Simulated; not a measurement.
# Si3Ge2C5: the cost of one run

Method: DFT PBE, scalar-relativistic, plane waves, PAW.

## (1) The system as given

The structure is trigonal, space group P3m1 (No. 156). The conventional cell has a = 3.472 Å, b = 3.472 Å, c = 14.200 Å, α = 90.00°, β = 90.00°, γ = 120.00°. Si (site symmetry 3m) is surrounded by 4 C at 2.13 to 2.14 Å. Around Si (site symmetry 3m) lie 4 C at 2.12 to 2.13 Å. Si (site symmetry 3m) is surrounded by 4 C at 2.13 Å. Ge (site symmetry 3m) has 4 C at 2.13 Å as nearest neighbours. C (site symmetry 3m) is surrounded by 4 Si at 2.12 to 2.14 Å. C (site symmetry 3m) has 4 Ge at 2.13 Å as nearest neighbours. Around C (site symmetry 3m) lie 3 Ge at 2.13 Å and 1 Si at 2.13 Å. Only part of the 10 independent sites is listed.

As a file:

```
Si Ge C
1.0
     3.47176    0.00000    0.00000
    -1.73588    3.00663    0.00000
     0.00000    0.00000   14.20031
Si Ge C
3 2 5
Direct
  0.00000 0.00000 0.80008
  0.33333 0.66667 0.00008
  0.33333 0.66667 0.59978
  0.00000 0.00000 0.39973
  0.66667 0.33333 0.19991
  0.00000 0.00000 0.95044
  0.66667 0.33333 0.35002
  0.33333 0.66667 0.15011
  0.00000 0.00000 0.54973
  0.33333 0.66667 0.75011
```

The start is an ordering of an alloy on its end members' structure types: elements ordered on the sites of the SiC type, Si/Ge on Si (P3m1, No. 156).

## (2) Probe: one point on a coarse mesh

Contents of input.yaml:

```yaml
crystal:
  lattice:
    - [3.47176299, 0.0, 0.0]
    - [-1.73588149, 3.00663494, 0.0]
    - [0.0, 0.0, 14.20031097]
  atoms:
    - { symbol: Si, position: [0.0, 0.0, 0.80007768] }
    - { symbol: Si, position: [0.33333333, 0.66666667, 8.288e-05] }
    - { symbol: Si, position: [0.33333333, 0.66666667, 0.59978169] }
    - { symbol: Ge, position: [0.0, 0.0, 0.3997325] }
    - { symbol: Ge, position: [0.66666667, 0.33333333, 0.19990902] }
    - { symbol: C, position: [0.0, 0.0, 0.95044398] }
    - { symbol: C, position: [0.66666667, 0.33333333, 0.35002157] }
    - { symbol: C, position: [0.33333333, 0.66666667, 0.1501115] }
    - { symbol: C, position: [0.0, 0.0, 0.54972738] }
    - { symbol: C, position: [0.33333333, 0.66666667, 0.75011176] }
basis:
  ecutwfc: 420
kpoints:
  mp_grid: { grid: [6, 6, 2] }
hamiltonian:
  xc: pbe
scf:
  occupations: { method: gaussian, width: 0.1 }
  lower_state_search: "off"
output:
  forces: true
  stress: true
  eigenvalues: true
```

The run is started by

```bash
$ dft run input.yaml --threads 1 --pin off --max-ram 2560MiB --backend cpu --events-out ev --progress --plain --runs-dir out
```

**Question.** How long does this run take on 1 thread of Intel Xeon at 2.50GHz (Skylake/Cascade Lake), shared host, and how much memory does it need?

About 14 s, with a peak of 0.39 GiB.
